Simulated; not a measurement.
# AlH3: what a guessed cell relaxes into, part 2 of 2

Where does this trial cell of AlH3 go when cell and atoms are let free?

DFT PBE, scalar-relativistic, plane waves, PAW.

## 4. Relaxation on the finer mesh

The end of the coarse run is made exact in the group found at a tolerance of 0.06 Å and reduced to its primitive cell.

input.yaml

```yaml
crystal:
  lattice:
    - [-1.3039487398, 2.8089003056, 2.915867737]
    - [1.3039487398, -2.8089003056, 2.915867737]
    - [1.3039487398, 2.8089003056, -2.915867737]
  atoms:
    - { symbol: Al, position: [0.5, 0.5, 0.0] }
    - { symbol: H, position: [0.1741775417, 0.5, 0.6741775417] }
    - { symbol: H, position: [0.8258224583, 0.5, 0.3258224583] }
    - { symbol: H, position: [0.0, 0.5, 0.5] }
basis:
  ecutwfc: 420
kpoints:
  mp_grid: { grid: [20, 20, 20] }
hamiltonian:
  xc: pbe
scf:
  occupations: { method: gaussian, width: 0.1 }
output:
  forces: true
  stress: true
  eigenvalues: true
relax:
  adjacent_minimum: "off"
  f_tol: 0.01
  max_steps: 80
  cell: { stress_tol: 0.05 }
```

Command:

```sh
dft run input.yaml --threads 1 --pin off --max-ram 2560MiB --backend cpu --events-out ev --progress --plain --runs-dir out
```

What it wrote:

```text
Warning: RAYON_NUM_THREADS=1 ignored (pool sized by the plan → 1); use --threads N
Engine: dft, aarch64-unknown-linux-gnu
Pseudopotentials: kind: paw
Pseudopotential: Al, paw, valence charge 3, recommended cutoff 420 eV (normal), Al.paw
Pseudopotential: H, paw, valence charge 1, recommended cutoff 420 eV (normal), H.paw
Functional definition: PBE
  parameter kappa = 0.804
  parameter beta = 0.06672455060314922
  exchange = pbe_x(kappa = kappa, mu = beta*pi^2/3)
  correlation = pbe_c(beta = beta)
Crystal: 4 atoms, lattice volume = 42.719 Å³
Basis set: ecut = 420 eV, 837 PW (Γ), exchange–correlation on 60×60×60 points (8 copies of the dense FFT grid, shifted against one another)
Bands: 7, of which v1, the nominal top of the filled ones, is band 3 counted from 1 (2 counted from 0)
Symmetry: 8 space group operations
Space group: Immm (ITA 71), of the structure as read, at distance tolerance 3.5e-5 Å
k-points: 1166 of 8000
Non-local potential: Al, projectors of the file, l = 0: 2, l = 1: 2, l = 2: 1
Non-local potential: H, projectors of the file, l = 0: 2, l = 1: 1
PAW form: soft (Blöchl's): semilocal exchange-correlation on the pseudo side does not see the compensation charge
PAW one-centre angular grid: Al, 110 points (default); XC on 64 Gauss nodes
PAW one-centre angular grid: H, 110 points (default); XC on 64 Gauss nodes
Initial density: superposition of atomic densities (neutral atoms: chi_scale 0, normalization atom), corrected by the library's trained network
Initial wavefunctions: pseudopotential atomic-orbital guess
Functional: x = pbe(κ = 0.804, μ = 0.2195149727645171), c = pbe(β = 0.06672455060314922)
SCF iter   1: F=—  HF=-583.045484 eV  |F-HF|=—  |Δ(HF+E_count)|=         —  Δρ=5.64e-3  dr2=1.74e-2  ethr=1.77e-3  ⟨swp⟩=5.3  Hψ=69162  notcnv=0
preconditioner: auto → none  [metal: Δε(μ)=0.005 eV  Ē_g=9.641 eV  σ=0.100 eV  W_gap=0.03  n_scr=4 (ndim 8)  ℏωp=13.9 eV  f_vac=0.000  D(μ)=0.68/eV (n_scr^D=4)  sad-step TF]
SCF iter   2: F=—  HF=-583.043079 eV  |F-HF|=—  |Δ(HF+E_count)|=   2.41e-3  Δρ=2.72e-3  dr2=4.52e-3  ethr=2.90e-4  ⟨swp⟩=1.0  Hψ=17494  notcnv=0
SCF iter   3: F=—  HF=-583.043101 eV  |F-HF|=—  |Δ(HF+E_count)|=   2.17e-5  Δρ=3.62e-4  dr2=3.95e-5  ethr=7.53e-5  ⟨swp⟩=2.5  Hψ=11338  notcnv=0
SCF iter   4: F=—  HF=-583.043124 eV  |F-HF|=—  |Δ(HF+E_count)|=   2.37e-5  Δρ=1.13e-4  dr2=5.99e-6  ethr=6.58e-7  ⟨swp⟩=2.1  Hψ=11598  notcnv=0
SCF iter   5: F=—  HF=-583.043124 eV  |F-HF|=—  |Δ(HF+E_count)|=   5.67e-7  Δρ=2.12e-5  dr2=2.04e-7  ethr=9.98e-8  ⟨swp⟩=2.2  Hψ=11632  notcnv=0
SCF iter   6: F=-583.043124 eV  HF=-583.043124 eV  |F-HF|=3.48e-11  |Δ(HF+E_count)|=   8.03e-8  Δρ=2.12e-6  dr2=1.51e-9  ethr=1.67e-9  ⟨swp⟩=6.0  Hψ=44136  notcnv=0
SCF 1 converged in 6 iterations: F = -583.043124 eV  dr2 = 1.51e-9
relax step   1: F+E_penalty+E_count = -583.04312386 eV  Δ(F+E_penalty+E_count) = +0.000e0 eV  max|allowed force component| = 2.727e-2 eV/Å  Δτ_max = 0.0000 Å  P = +0.213 GPa  Ω = 42.719 Å³  (6 SCF iters, dr2 threshold 1.00e-7 eV, accepted)
Crystal: 4 atoms, lattice volume = 42.642 Å³
Basis set: ecut = 420 eV, 829 PW (Γ), exchange–correlation on 60×60×60 points (8 copies of the dense FFT grid, shifted against one another)
Initial density: handed on by an earlier stage of this run
Initial wavefunctions: those handed on with the density
iter 1 solved again at ethr=8.40e-7 eV; its pass at ethr=3.10e-3 eV (dr2=5.04e-5 eV) is discarded
SCF iter   1: F=—  HF=-583.044291 eV  |F-HF|=—  |Δ(HF+E_count)|=         —  Δρ=4.64e-4  dr2=5.72e-5  ethr=8.40e-7  ⟨swp⟩=2.0  Hψ=78227  notcnv=0
preconditioner: auto → none  [metal: Δε(μ)=0.004 eV  Ē_g=9.588 eV  σ=0.100 eV  W_gap=0.02  n_scr=4 (ndim 8)  ℏωp=13.9 eV  f_vac=0.000  D(μ)=0.67/eV (n_scr^D=4)]
SCF iter   2: F=—  HF=-583.044289 eV  |F-HF|=—  |Δ(HF+E_count)|=   1.62e-6  Δρ=2.31e-4  dr2=1.15e-5  ethr=8.40e-7  ⟨swp⟩=2.0  Hψ=10772  notcnv=0
SCF iter   3: F=—  HF=-583.044300 eV  |F-HF|=—  |Δ(HF+E_count)|=   1.14e-5  Δρ=3.61e-5  dr2=7.61e-7  ethr=1.91e-7  ⟨swp⟩=2.2  Hψ=11748  notcnv=0
SCF iter   4: F=-583.044301 eV  HF=-583.044301 eV  |F-HF|=3.59e-9  |Δ(HF+E_count)|=   2.81e-7  Δρ=1.13e-5  dr2=6.18e-8  ethr=6.67e-9  ⟨swp⟩=5.8  Hψ=44651  notcnv=0
SCF 2 converged in 4 iterations: F = -583.044301 eV  dr2 = 6.18e-8
relax step   2: F+E_penalty+E_count = -583.04430056 eV  Δ(F+E_penalty+E_count) = -1.177e-3 eV  max|allowed force component| = 5.780e-3 eV/Å  Δτ_max = 0.0020 Å  P = -0.060 GPa  Ω = 42.642 Å³  energy of the carried Pulay correction = +7.762e-5 eV  (4 SCF iters, dr2 threshold 4.00e-7 eV, accepted)
Crystal: 4 atoms, lattice volume = 42.251 Å³
Basis set: ecut = 420 eV, 825 PW (Γ), exchange–correlation on 60×60×60 points (8 copies of the dense FFT grid, shifted against one another)
iter 1 solved again at ethr=2.19e-6 eV; its pass at ethr=3.10e-3 eV (dr2=1.31e-4 eV) is discarded
SCF iter   1: F=—  HF=-583.045316 eV  |F-HF|=—  |Δ(HF+E_count)|=         —  Δρ=5.27e-4  dr2=1.33e-4  ethr=2.19e-6  ⟨swp⟩=2.0  Hψ=78762  notcnv=0
preconditioner: auto → none  [metal: Δε(μ)=0.012 eV  Ē_g=9.604 eV  σ=0.100 eV  W_gap=0.07  n_scr=4 (ndim 8)  ℏωp=14.0 eV  f_vac=0.000  D(μ)=0.67/eV (n_scr^D=4)]
SCF iter   2: F=—  HF=-583.045334 eV  |F-HF|=—  |Δ(HF+E_count)|=   1.79e-5  Δρ=2.62e-4  dr2=2.27e-5  ethr=2.19e-6  ⟨swp⟩=2.2  Hψ=10701  notcnv=0
SCF iter   3: F=—  HF=-583.045356 eV  |F-HF|=—  |Δ(HF+E_count)|=   2.23e-5  Δρ=8.59e-5  dr2=2.94e-6  ethr=3.78e-7  ⟨swp⟩=2.2  Hψ=11725  notcnv=0
SCF iter   4: F=-583.045359 eV  HF=-583.045359 eV  |F-HF|=3.36e-8  |Δ(HF+E_count)|=   2.69e-6  Δρ=8.93e-6  dr2=1.78e-8  ethr=3.08e-9  ⟨swp⟩=3.8  Hψ=43141  notcnv=0
SCF 3 converged in 4 iterations: F = -583.045359 eV  dr2 = 1.78e-8
relax step   3: F+E_penalty+E_count = -583.04535922 eV  Δ(F+E_penalty+E_count) = -1.059e-3 eV  max|allowed force component| = 4.866e-3 eV/Å  Δτ_max = 0.0001 Å  P = -0.128 GPa  Ω = 42.251 Å³  energy of the carried Pulay correction = +4.742e-4 eV  (4 SCF iters, dr2 threshold 1.85e-7 eV, accepted)
Crystal: 4 atoms, lattice volume = 41.750 Å³
Basis set: ecut = 420 eV, 797 PW (Γ), exchange–correlation on 60×60×60 points (8 copies of the dense FFT grid, shifted against one another)
iter 1 solved again at ethr=3.84e-6 eV; its pass at ethr=3.10e-3 eV (dr2=2.30e-4 eV) is discarded
SCF iter   1: F=—  HF=-583.046144 eV  |F-HF|=—  |Δ(HF+E_count)|=         —  Δρ=6.65e-4  dr2=2.29e-4  ethr=3.84e-6  ⟨swp⟩=2.7  Hψ=76804  notcnv=0
preconditioner: auto → none  [metal: Δε(μ)=0.015 eV  Ē_g=9.644 eV  σ=0.100 eV  W_gap=0.08  n_scr=4 (ndim 8)  ℏωp=14.1 eV  f_vac=0.000  D(μ)=0.66/eV (n_scr^D=4)]
SCF iter   2: F=—  HF=-583.046134 eV  |F-HF|=—  |Δ(HF+E_count)|=   9.62e-6  Δρ=2.40e-4  dr2=2.97e-5  ethr=3.81e-6  ⟨swp⟩=1.9  Hψ=9899  notcnv=0
SCF iter   3: F=—  HF=-583.046126 eV  |F-HF|=—  |Δ(HF+E_count)|=   8.71e-6  Δρ=7.86e-5  dr2=2.84e-6  ethr=4.95e-7  ⟨swp⟩=2.0  Hψ=11277  notcnv=0
SCF iter   4: F=-583.046127 eV  HF=-583.046127 eV  |F-HF|=1.28e-7  |Δ(HF+E_count)|=   1.53e-6  Δρ=1.85e-5  dr2=7.94e-8  ethr=3.05e-9  ⟨swp⟩=3.8  Hψ=41864  notcnv=0
SCF 4 converged in 4 iterations: F = -583.046127 eV  dr2 = 7.94e-8
relax step   4: F+E_penalty+E_count = -583.04612734 eV  Δ(F+E_penalty+E_count) = -7.681e-4 eV  max|allowed force component| = 1.778e-2 eV/Å  Δτ_max = 0.0012 Å  P = +0.062 GPa  Ω = 41.750 Å³  energy of the carried Pulay correction = +9.869e-4 eV  (4 SCF iters, dr2 threshold 1.83e-7 eV, accepted)
Crystal: 4 atoms, lattice volume = 41.708 Å³
iter 1 solved again at ethr=2.08e-7 eV; its pass at ethr=3.10e-3 eV (dr2=1.25e-5 eV) is discarded
SCF iter   1: F=—  HF=-583.046260 eV  |F-HF|=—  |Δ(HF+E_count)|=         —  Δρ=2.35e-4  dr2=1.32e-5  ethr=2.08e-7  ⟨swp⟩=2.7  Hψ=75341  notcnv=0
preconditioner: auto → none  [metal: Δε(μ)=0.005 eV  Ē_g=9.636 eV  σ=0.100 eV  W_gap=0.03  n_scr=4 (ndim 8)  ℏωp=14.1 eV  f_vac=0.000  D(μ)=0.66/eV (n_scr^D=4)]
SCF iter   2: F=—  HF=-583.046242 eV  |F-HF|=—  |Δ(HF+E_count)|=   1.80e-5  Δρ=9.36e-5  dr2=1.92e-6  ethr=2.08e-7  ⟨swp⟩=1.8  Hψ=9533  notcnv=0
SCF iter   3: F=—  HF=-583.046243 eV  |F-HF|=—  |Δ(HF+E_count)|=   1.53e-6  Δρ=3.63e-5  dr2=2.95e-7  ethr=3.21e-8  ⟨swp⟩=2.1  Hψ=11675  notcnv=0
SCF iter   4: F=-583.046244 eV  HF=-583.046244 eV  |F-HF|=1.17e-9  |Δ(HF+E_count)|=   2.25e-7  Δρ=1.88e-6  dr2=1.79e-9  ethr=2.71e-9  ⟨swp⟩=5.5  Hψ=44071  notcnv=0
SCF 5 converged in 4 iterations: F = -583.046244 eV  dr2 = 1.79e-9
relax step   5: F+E_penalty+E_count = -583.04624371 eV  Δ(F+E_penalty+E_count) = -1.164e-4 eV  max|allowed force component| = 5.698e-4 eV/Å  Δτ_max = 0.0010 Å  P = +0.003 GPa  Ω = 41.708 Å³  energy of the carried Pulay correction = +1.030e-3 eV  (4 SCF iters, dr2 threshold 1.63e-7 eV, accepted)
Initial wavefunctions: pseudopotential atomic-orbital guess (no wavefunctions were taken with the density)
iter 1 solved again at ethr=7.23e-7 eV; its pass at ethr=3.10e-3 eV (dr2=4.34e-5 eV) is discarded
SCF iter   1: F=—  HF=-583.045408 eV  |F-HF|=—  |Δ(HF+E_count)|=         —  Δρ=8.81e-5  dr2=3.06e-7  ethr=7.23e-7  ⟨swp⟩=2.8  Hψ=89649  notcnv=0
preconditioner: auto → none  [metal: Δε(μ)=0.012 eV  Ē_g=9.637 eV  σ=0.100 eV  W_gap=0.07  n_scr=4 (ndim 8)  ℏωp=14.1 eV  f_vac=0.000  D(μ)=0.66/eV (n_scr^D=4)]
SCF iter   2: F=—  HF=-583.045391 eV  |F-HF|=—  |Δ(HF+E_count)|=   1.71e-5  Δρ=4.47e-5  dr2=7.46e-8  ethr=5.11e-9  ⟨swp⟩=2.1  Hψ=11670  notcnv=0
SCF iter   3: F=—  HF=-583.045392 eV  |F-HF|=—  |Δ(HF+E_count)|=   1.03e-6  Δρ=3.42e-6  dr2=3.75e-9  ethr=1.24e-9  ⟨swp⟩=2.0  Hψ=11725  notcnv=0
SCF iter   4: F=—  HF=-583.045392 eV  |F-HF|=—  |Δ(HF+E_count)|=   2.83e-9  Δρ=4.23e-7  dr2=6.45e-11  ethr=6.25e-11  ⟨swp⟩=2.7  Hψ=11731  notcnv=0
SCF iter   5: F=-583.045392 eV  HF=-583.045392 eV  |F-HF|=4.55e-12  |Δ(HF+E_count)|=  7.26e-11  Δρ=6.70e-8  dr2=1.16e-12  ethr=1.00e-12  ⟨swp⟩=4.7  Hψ=23525  notcnv=0
SCF 6 converged in 5 iterations: F = -583.045392 eV  dr2 = 1.16e-12
relax step   6: F+E_penalty+E_count = -583.04539177 eV  Δ(F+E_penalty+E_count) = +8.519e-4 eV  max|allowed force component| = 2.882e-4 eV/Å  Δτ_max = 0.0000 Å  P = -0.011 GPa  Ω = 41.708 Å³  stress off target by 5.05e-2 GPa  SCF on the basis re-selected at this cell (its energy is not comparable with the rows above)  (5 SCF iters)
basis re-selected at this cell: Δ(F+E_penalty+E_count) = +8.519e-4 eV, ΔP = -0.015 GPa vs the last step (what re-selecting the basis moved, of the pressure what is left beyond the Pulay correction that the steps carried, after the strain that the cell walked since its last selection, with what the two solves' SCF thresholds leave and, on support functions, any second-order correction that the steps lacked; it is no measure of the basis error at this ecutwfc). This SCF's stress stands 5.05e-2 GPa from its target on what of the cell is left free (relax.cell.stress_tol is 5.00e-2 GPa) and its largest allowed force component is 2.88e-4 eV/Å (relax.f_tol is 1.00e-2 eV/Å): not within both, so this SCF does not close the relaxation
Crystal: 4 atoms, lattice volume = 41.538 Å³
iter 1 solved again at ethr=3.53e-7 eV; its pass at ethr=3.10e-3 eV (dr2=2.12e-5 eV) is discarded
SCF iter   1: F=—  HF=-583.045614 eV  |F-HF|=—  |Δ(HF+E_count)|=         —  Δρ=2.06e-4  dr2=2.08e-5  ethr=3.53e-7  ⟨swp⟩=2.1  Hψ=75367  notcnv=0
preconditioner: auto → none  [metal: Δε(μ)=0.003 eV  Ē_g=9.647 eV  σ=0.100 eV  W_gap=0.02  n_scr=4 (ndim 8)  ℏωp=14.1 eV  f_vac=0.000  D(μ)=0.67/eV (n_scr^D=4)]
SCF iter   2: F=—  HF=-583.045598 eV  |F-HF|=—  |Δ(HF+E_count)|=   1.55e-5  Δρ=9.56e-5  dr2=3.56e-6  ethr=3.46e-7  ⟨swp⟩=2.0  Hψ=10381  notcnv=0
SCF iter   3: F=—  HF=-583.045601 eV  |F-HF|=—  |Δ(HF+E_count)|=   2.74e-6  Δρ=2.73e-5  dr2=3.67e-7  ethr=5.94e-8  ⟨swp⟩=2.2  Hψ=11727  notcnv=0
SCF iter   4: F=—  HF=-583.045601 eV  |F-HF|=—  |Δ(HF+E_count)|=   1.92e-7  Δρ=5.58e-6  dr2=6.47e-9  ethr=6.11e-9  ⟨swp⟩=2.7  Hψ=11903  notcnv=0
SCF iter   5: F=-583.045601 eV  HF=-583.045601 eV  |F-HF|=3.82e-11  |Δ(HF+E_count)|=   1.26e-8  Δρ=3.07e-7  dr2=2.82e-11  ethr=1.06e-10  ⟨swp⟩=4.3  Hψ=24098  notcnv=0
SCF 7 converged in 5 iterations: F = -583.045601 eV  dr2 = 2.82e-11
relax step   7: F+E_penalty+E_count = -583.04560105 eV  Δ(F+E_penalty+E_count) = -2.093e-4 eV  max|allowed force component| = 1.048e-3 eV/Å  Δτ_max = 0.0001 Å  P = +0.005 GPa  Ω = 41.538 Å³  energy of the carried Pulay correction = +1.808e-4 eV  (5 SCF iters, dr2 threshold 6.37e-9 eV, accepted)
iter 1 solved again at ethr=7.33e-7 eV; its pass at ethr=3.10e-3 eV (dr2=4.40e-5 eV) is discarded
SCF iter   1: F=—  HF=-583.045444 eV  |F-HF|=—  |Δ(HF+E_count)|=         —  Δρ=1.45e-5  dr2=8.63e-9  ethr=7.33e-7  ⟨swp⟩=2.8  Hψ=89465  notcnv=0
eigensolver tolerance schedule: the retry pair's looser diagonalisation over-reported the residual by 5094.00 of it (diagonalisation noise at an unbounded share of the residual, at the tolerance the schedule requests for it); recorded, not acted on — ethr = c·dr2/N_el stays at c = 1.0e-1
preconditioner: auto → none  [metal: Δε(μ)=0.004 eV  Ē_g=9.647 eV  σ=0.100 eV  W_gap=0.02  n_scr=4 (ndim 8)  ℏωp=14.1 eV  f_vac=0.000  D(μ)=0.67/eV (n_scr^D=4)]
SCF iter   2: F=—  HF=-583.045425 eV  |F-HF|=—  |Δ(HF+E_count)|=   1.98e-5  Δρ=7.45e-6  dr2=2.20e-9  ethr=1.44e-10  ⟨swp⟩=2.7  Hψ=12935  notcnv=0
SCF iter   3: F=—  HF=-583.045425 eV  |F-HF|=—  |Δ(HF+E_count)|=   2.71e-8  Δρ=6.59e-7  dr2=8.42e-11  ethr=3.66e-11  ⟨swp⟩=2.0  Hψ=11726  notcnv=0
SCF iter   4: F=-583.045425 eV  HF=-583.045425 eV  |F-HF|=7.50e-12  |Δ(HF+E_count)|=  6.26e-11  Δρ=1.71e-7  dr2=4.59e-12  ethr=1.00e-12  ⟨swp⟩=4.7  Hψ=26801  notcnv=0
SCF 8 converged in 4 iterations: F = -583.045425 eV  dr2 = 4.59e-12
relax step   8: F+E_penalty+E_count = -583.04542459 eV  Δ(F+E_penalty+E_count) = +1.765e-4 eV  max|allowed force component| = 9.998e-4 eV/Å  Δτ_max = 0.0000 Å  P = +0.003 GPa  Ω = 41.538 Å³  stress off target by 7.88e-3 GPa  SCF on the basis re-selected at this cell (its energy is not comparable with the rows above)  (4 SCF iters)
basis re-selected at this cell: Δ(F+E_penalty+E_count) = +1.765e-4 eV, ΔP = -0.002 GPa vs the last step (what re-selecting the basis moved, of the pressure what is left beyond the Pulay correction that the steps carried, after the strain that the cell walked since its last selection, with what the two solves' SCF thresholds leave and, on support functions, any second-order correction that the steps lacked; it is no measure of the basis error at this ecutwfc). This SCF's stress stands 7.88e-3 GPa from its target on what of the cell is left free (relax.cell.stress_tol is 5.00e-2 GPa) and its largest allowed force component is 1.00e-3 eV/Å (relax.f_tol is 1.00e-2 eV/Å): within both
SCF converged after 4 iterations
Free energy (F): -583.045425 eV
Harris-Foulkes:  -583.045425 eV  (|F-HF|=7.50e-12)
Internal energy: -583.042096 eV  (E = F + TS)
E sigma→0 (E₀):  -583.043760 eV
Entropy (-TS):   -0.003328 eV (-0.832 meV/atom)
Fermi energy:    2.312683 eV
--- Per-component energies (eV) ---
  E_band       = -15.375886
  E_kinetic    = 60.278057
  E_local      = -49.612343  (includes V_loc(G=0)·N_el)
  E_nonlocal   = 15.245819
  E_hartree    = 12.637123
  E_xc         = -64.690166
  E_vxc        = -61.111181  (∫ρ·V_xc dr)
  E_paw        = -468.754231  (= ΣΔE_a)
  E_vpaw       = -5.446992  (= ΣTr[D̂ρ^β])
  E_aug_tail   = -0.003490  (compensation charges beyond the density's cutoff)
  E_ewald      = -88.142866
  E_smearing   = -0.003328  (= −TS)
  E_closure    = -0.000000  (closes the sum)
  Σ components = -583.045425   (vs F -583.045425, Δ=0.00e0)
--- Forces (eV/Å), atoms counted from 1 ---
  atom   1  Al     0.00000000     0.00000000     0.00000000
  atom   2  H      0.00000000    -0.00099982     0.00000000
  atom   3  H      0.00000000     0.00099982     0.00000000
  atom   4  H      0.00000000     0.00000000     0.00000000
  max |Σ_I F_I| component: 9.86e-32 eV/Å
--- Stress (GPa, compression-positive) ---
        0.004585       0.000000       0.000000
        0.000000       0.007882       0.000000
        0.000000       0.000000      -0.003491
  P = ⅓ Tr σ = 0.0030 GPa (0.030 kbar)
--- Band table (eV; the first three rows and the last of 1166) ---
  k-point 0: bands = ["-7.9058", "-1.2006", "-1.0853", "4.0514", "6.2641", "9.4540", "10.0927"]
  k-point 1: bands = ["-7.8538", "-1.5226", "-0.6732", "4.0292", "6.4098", "8.9601", "10.5402"]
  k-point 2: bands = ["-7.6989", "-1.8016", "-0.1277", "3.9925", "6.8164", "8.2716", "10.8623"]
  k-point 1165: bands = ["-6.2254", "-2.9033", "-2.7937", "0.6465", "11.0066", "11.0396", "12.4205"]
--- Relaxed structure (6 steps of the walk, 6 accepted, 2 SCFs on fresh bases) ---
  F+E_penalty+E_count = -583.04542459 eV   max|allowed force component| = 9.998e-4 eV/Å   (the final SCF, on the basis selected at the relaxed cell)
  cell:  # Å, volume = 41.5383 Å³
    - [-1.3069112426501979, 2.824946568553595, 2.812759686297057]
    - [1.3069112426501979, -2.824946568553595, 2.812759686297057]
    - [1.3069112426501979, 2.824946568553595, -2.812759686297057]
  atoms:
    - { symbol: Al, position: [0.49999999999999994, 0.49999999999999994, 0.0] }
    - { symbol: H, position: [0.17448879779553833, 0.49999999999999994, 0.6744887977955383] }
    - { symbol: H, position: [0.8255112022044615, 0.4999999999999999, 0.3255112022044615] }
    - { symbol: H, position: [5.77937291172419e-35, 0.49999999999999994, 0.49999999999999994] }
```

Wall time 3.4 min (1 thread of Arm Neoverse V2, shared host); peak memory 0.74 GiB.

The steps of the relaxation:

| step | E - E(step 1) (eV/cell) | largest force component (eV/Å) | pressure (GPa) | volume (Å³) |
| --- | --- | --- | --- | --- |
| 1 | 0.0000 | 0.0273 | 0.21 | 42.72 |
| 2 | -0.0012 | 0.0058 | -0.06 | 42.64 |
| 3 | -0.0022 | 0.0049 | -0.13 | 42.25 |
| 4 | -0.0030 | 0.0178 | 0.06 | 41.75 |
| 5 | -0.0031 | 0.0006 | 0.00 | 41.71 |
| 6 | -0.0023 | 0.0003 | -0.01 | 41.71 |
| 7 | -0.0025 | 0.0010 | 0.01 | 41.54 |
| 8 | -0.0023 | 0.0010 | 0.00 | 41.54 |

Step 1 is the start. Steps 6, 8 each repeat the geometry before them on a plane-wave basis chosen anew, so the energy can jump there without any move.

Lengths and angles in the start's conventional setting:

|  | before | after | change |
| --- | --- | --- | --- |
| a (Å) | 2.608 | 2.614 | +0.2 % |
| b (Å) | 5.618 | 5.650 | +0.6 % |
| c (Å) | 5.832 | 5.626 | -3.5 % |
| volume (Å³/atom) | 10.68 | 10.38 | -2.8 % |
| shortest distance (Å) | 0.978 | 0.986 | +0.8 % |
| space group (0.01 Å) | Immm | Immm | same |

The run keeps the 8 symmetry operations of the start, so it could not have lowered the symmetry.

## 5. What came out

The summary covers parts 1 to 2. Changes of volume or cell count from the first structure of part 1.

| quantity | value |
| --- | --- |
| symmetry at the end (tolerance 0.05 Å) | space group Immm (No. 71) |
| conventional cell | a = 2.614 Å, b = 5.626 Å, c = 5.650 Å, α = 90.00°, β = 90.00°, γ = 90.00° |
| volume | 10.38 Å³/atom |
| energy over the elements (uncorrected; H, N, O, F and Cl as molecules) | +0.52 eV/atom |
| gap on the mesh | none (metal) |

What this shows: The space group Immm (No. 71) is kept, and the volume per atom shrinks by 9.8 % from the first guess. With a positive formation energy it can't be a ground state. No finished test with a distortion of lower symmetry is shown, so the end may be a saddle point.
